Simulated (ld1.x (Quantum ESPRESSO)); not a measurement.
# Pseudopotential generation for Cd: RRKJ, LDA (PW92)

Aim: build the potential from the settings below, then test how well it stands in for the atom: other configurations, scattering, ghost states and the plane-wave cutoff that it needs.

Method: ld1.x (Quantum ESPRESSO) 7.5, LDA (PW92), scalar-relativistic.

### 1 The design

Typed settings, in words:

```json
{"element": "cadmium (Cd, Z = 48)", "type": "norm-conserving RRKJ (Kleinman–Bylander form)", "frozen core": "[Kr]", "valence charge": "12", "reference configuration": "4d10 5s2 5p0", "partial waves": "5p (bound, empty): rc 2.70 bohr; 4d (bound): rc 1.45 bohr; 4f channel at 0.35 Ry: rc 2.70 bohr; 5s (bound): rc 1.38 bohr", "local potential": "the s channel", "core correction": "a·sin(br)/r model core inside 1.40 bohr"}
```

The nodes and maxima of the atom's own shells, from an earlier all-electron run, set the scale for the radii.

All-electron outer shells of the reference configuration (LDA (PW92), scalar-relativistic, ld1.x):

```csv
shell,level (eV),outermost node (bohr),outermost maximum (bohr)
4s,-105.84,0.43,0.79
4p,-66.99,0.43,0.84
4d,-11.90,0.42,0.98
5s,-5.96,1.07,2.32
5p,-1.33,1.20,3.25
```

### 2 Generating the potential

The input, Cd.in:

```
 &input
   title='Cd', zed=48., rel=1, dft='PW', iswitch=3,
   config='[Kr] 4d10 4f-2 5s2 5p0',
   nld=4, rlderiv=2.95, eminld=-3.0, emaxld=5.0, deld=0.02
 /
 &inputp
   pseudotype=2, tm=.false., lloc=0,
   nlcc=.true., rcore=1.40,
   file_pseudopw='Cd.UPF', file_wfcaegen='ae.wfc', file_wfcncgen='nc.wfc', file_beta='beta', file_chi='chi'
 /
4
5P  2  1   0.00   0.00  2.70  2.70  0.0
4D  3  2  10.00   0.00  1.45  1.45  0.0
4F  4  3  -2.00   0.35  2.70  2.70  0.0
5S  1  0   2.00   0.00  1.38  1.38  0.0
 &test
   configts(1)='4d10 5s2 5p0'
 /
```

Started as:

```
$ ld1.x < Cd.in > Cd.out
```

What the program wrote to Cd.out (without the banner and most projector matrices):

```text
     Program LD1 v.7.5
     --------------------------- All-electron run ----------------------------

     Cd
     scalar relativistic calculation

     atomic number is 48.00
     dft =PW   lsd =0 sic =0 latt =0  beta=0.20 tr2=1.0E-14
     Exchange-correlation= PW
                           (   1   4   0   0   0   0   0)
     mesh =1239 r(mesh) =  99.86297 a.u. xmin = -7.00 dx = 0.01250
     1 Ry =  13.60569312 eV, c = 137.03599908

     n l     nl                  e(Ry)          e(Ha)          e(eV)
     1 0     1S 1( 2.00)     -1947.2309      -973.6155    -26493.4263
     2 0     2S 1( 2.00)      -289.1565      -144.5783     -3934.1749
     2 1     2P 1( 6.00)      -259.6245      -129.8122     -3532.3707
     3 0     3S 1( 2.00)       -53.8558       -26.9279      -732.7459
     3 1     3P 1( 6.00)       -44.1678       -22.0839      -600.9339
     4 0     4S 1( 2.00)        -7.7794        -3.8897      -105.8447
     4 1     4P 1( 6.00)        -4.9236        -2.4618       -66.9889
     3 2     3D 1(10.00)       -28.9583       -14.4792      -393.9978
     4 2     4D 1(10.00)        -0.8745        -0.4373       -11.8986
     5 0     5S 1( 2.00)        -0.4377        -0.2188        -5.9551
     5 1     5P 1( 0.00)        -0.0974        -0.0487        -1.3257

     final scf error:  2.4E-15 reached in  26 iterations

     Etot =  -11179.222207 Ry,   -5589.611104 Ha, -152101.066705 eV

     Ekin =   11629.846639 Ry,    5814.923319 Ha,  158232.124437 eV
     Encl =  -27039.616943 Ry,  -13519.808471 Ha, -367892.730286 eV
     Eh   =    4528.955143 Ry,    2264.477571 Ha,   61619.573839 eV
     Exc  =    -298.407046 Ry,    -149.203523 Ha,   -4060.034694 eV

     normalization and overlap integrals

     s(1S/1S) =  1.000000  <r> =   0.0304  <r2> =    0.0013  r(max) =   0.0198
     s(2S/2S) =  1.000000  <r> =   0.1318  <r2> =    0.0205  r(max) =   0.1112
     s(2P/2P) =  1.000000  <r> =   0.1149  <r2> =    0.0161  r(max) =   0.0888
     s(3S/3S) =  1.000000  <r> =   0.3590  <r2> =    0.1474  r(max) =   0.3259
     s(3P/3P) =  1.000000  <r> =   0.3576  <r2> =    0.1484  r(max) =   0.3178
     s(4S/4S) =  1.000000  <r> =   0.8785  <r2> =    0.8751  r(max) =   0.7916
     s(4P/4P) =  1.000000  <r> =   0.9598  <r2> =    1.0568  r(max) =   0.8427
     s(3D/3D) =  1.000000  <r> =   0.3350  <r2> =    0.1335  r(max) =   0.2668
     s(4D/4D) =  1.000000  <r> =   1.2923  <r2> =    2.0439  r(max) =   0.9790
     s(5S/5S) =  1.000000  <r> =   2.8669  <r2> =    9.5132  r(max) =   2.3194
     s(5P/5P) =  1.000000  <r> =   4.3464  <r2> =   22.7000  r(max) =   3.2505

     ------------------------ End of All-electron run ------------------------

     --------------------- Generating NC pseudopotential ---------------------

      Generating local pot.: lloc=0, matching radius rcloc =   1.3800

      Computing core charge for nlcc:

       r > 1.41 : true rho core
       r < 1.41 : rho core = a sin(br)/r    a=   4.78  b=   1.92

      Integrated core pseudo-charge :   4.46

      Wfc   5P  rcut= 2.729  Estimated cut-off energy=       23.06 Ry
      This function has    0 nodes for 0 < r <    2.729

      Wfc   4D  rcut= 1.461  Estimated cut-off energy=      109.79 Ry
      This function has    0 nodes for 0 < r <    1.461

      Wfc   4F  rcut= 2.729  Estimated cut-off energy=       37.64 Ry
      This function has    0 nodes for 0 < r <    2.729

     ------------------- End of pseudopotential generation -------------------

     [... the all-electron block is printed once more ...]


     Computing logarithmic derivative in   2.95964
     Computing logarithmic derivative in   2.95964
     Computing the partial wave expansion
       no projector for channel:   0
     R is outside the sphere for l=    1 j= 0.00
     R is outside the sphere for l=    2 j= 0.00
     R is outside the sphere for l=    3 j= 0.00

     ---------------------- Testing the pseudopotential ----------------------

     Cd
     scalar relativistic calculation

     atomic number is 48.00   valence charge is 12.00
     dft =PW   lsd =0 sic =0 latt =0  beta=0.20 tr2=1.0E-14
     mesh =1239 r(mesh) =  99.86297 xmin = -7.00 dx = 0.01250

     n l     nl             e AE (Ry)        e PS (Ry)    De AE-PS (Ry)
     3 2     4D   1(10.00)       -0.87453       -0.87453        0.00001
     1 0     5S   1( 2.00)       -0.43769       -0.43768       -0.00001
     2 1     5P   1( 0.00)       -0.09743       -0.09743        0.00000

     eps = 2.2E-15  iter = 19

     Etot =  -11179.222207 Ry,   -5589.611104 Ha, -152101.066705 eV
     Etotps =   -98.846090 Ry,     -49.423045 Ha,   -1344.869572 eV

     Ekin =      77.950076 Ry,      38.975038 Ha,    1060.564807 eV
     Encl =     -20.697254 Ry,     -10.348627 Ha,    -281.600493 eV
     Ehrt =      86.984783 Ry,      43.492392 Ha,    1183.488270 eV
     Ecxc =     -21.149145 Ry,     -10.574572 Ha,    -287.748772 eV
     (Ecc =      -4.851261 Ry,      -2.425630 Ha,     -66.004766 eV)
     Epseu=    -221.934550 Ry,    -110.967275 Ha,   -3019.573384 eV

     ---------------------- End of pseudopotential test ----------------------
```

Wall time 1.4 s (1 thread of Neoverse-V2, shared host). This counts the later configuration tests of the new file too.

Partial waves on a coarse radial grid (AE all-electron, PS pseudo):

| r (bohr) | 5p AE | 5p PS |
| --- | --- | --- |
| 0.135 | -0.0002 | 0.0000 |
| 0.270 | 0.1136 | 0.0005 |
| 0.405 | 0.0151 | 0.0026 |
| 0.540 | -0.1122 | 0.0076 |
| 0.675 | -0.1782 | 0.0174 |
| 0.810 | -0.1780 | 0.0333 |
| 0.945 | -0.1332 | 0.0562 |
| 1.080 | -0.0652 | 0.0863 |
| 1.215 | 0.0110 | 0.1227 |
| 1.350 | 0.0865 | 0.1640 |
| 1.485 | 0.1570 | 0.2083 |
| 1.620 | 0.2202 | 0.2531 |
| 1.755 | 0.2756 | 0.2964 |
| 1.890 | 0.3232 | 0.3363 |
| 2.025 | 0.3636 | 0.3718 |
| 2.160 | 0.3974 | 0.4022 |
| 2.295 | 0.4252 | 0.4277 |
| 2.430 | 0.4477 | 0.4486 |
| 2.565 | 0.4655 | 0.4657 |
| 2.700 | 0.4792 | 0.4792 |
| 2.835 | 0.4892 | 0.4892 |
| 2.970 | 0.4960 | 0.4960 |
| 3.105 | 0.5000 | 0.5000 |
| 3.240 | 0.5015 | 0.5015 |
| 3.375 | 0.5009 | 0.5009 |
| 3.510 | 0.4984 | 0.4984 |

(Continued in part 2 of 2.)
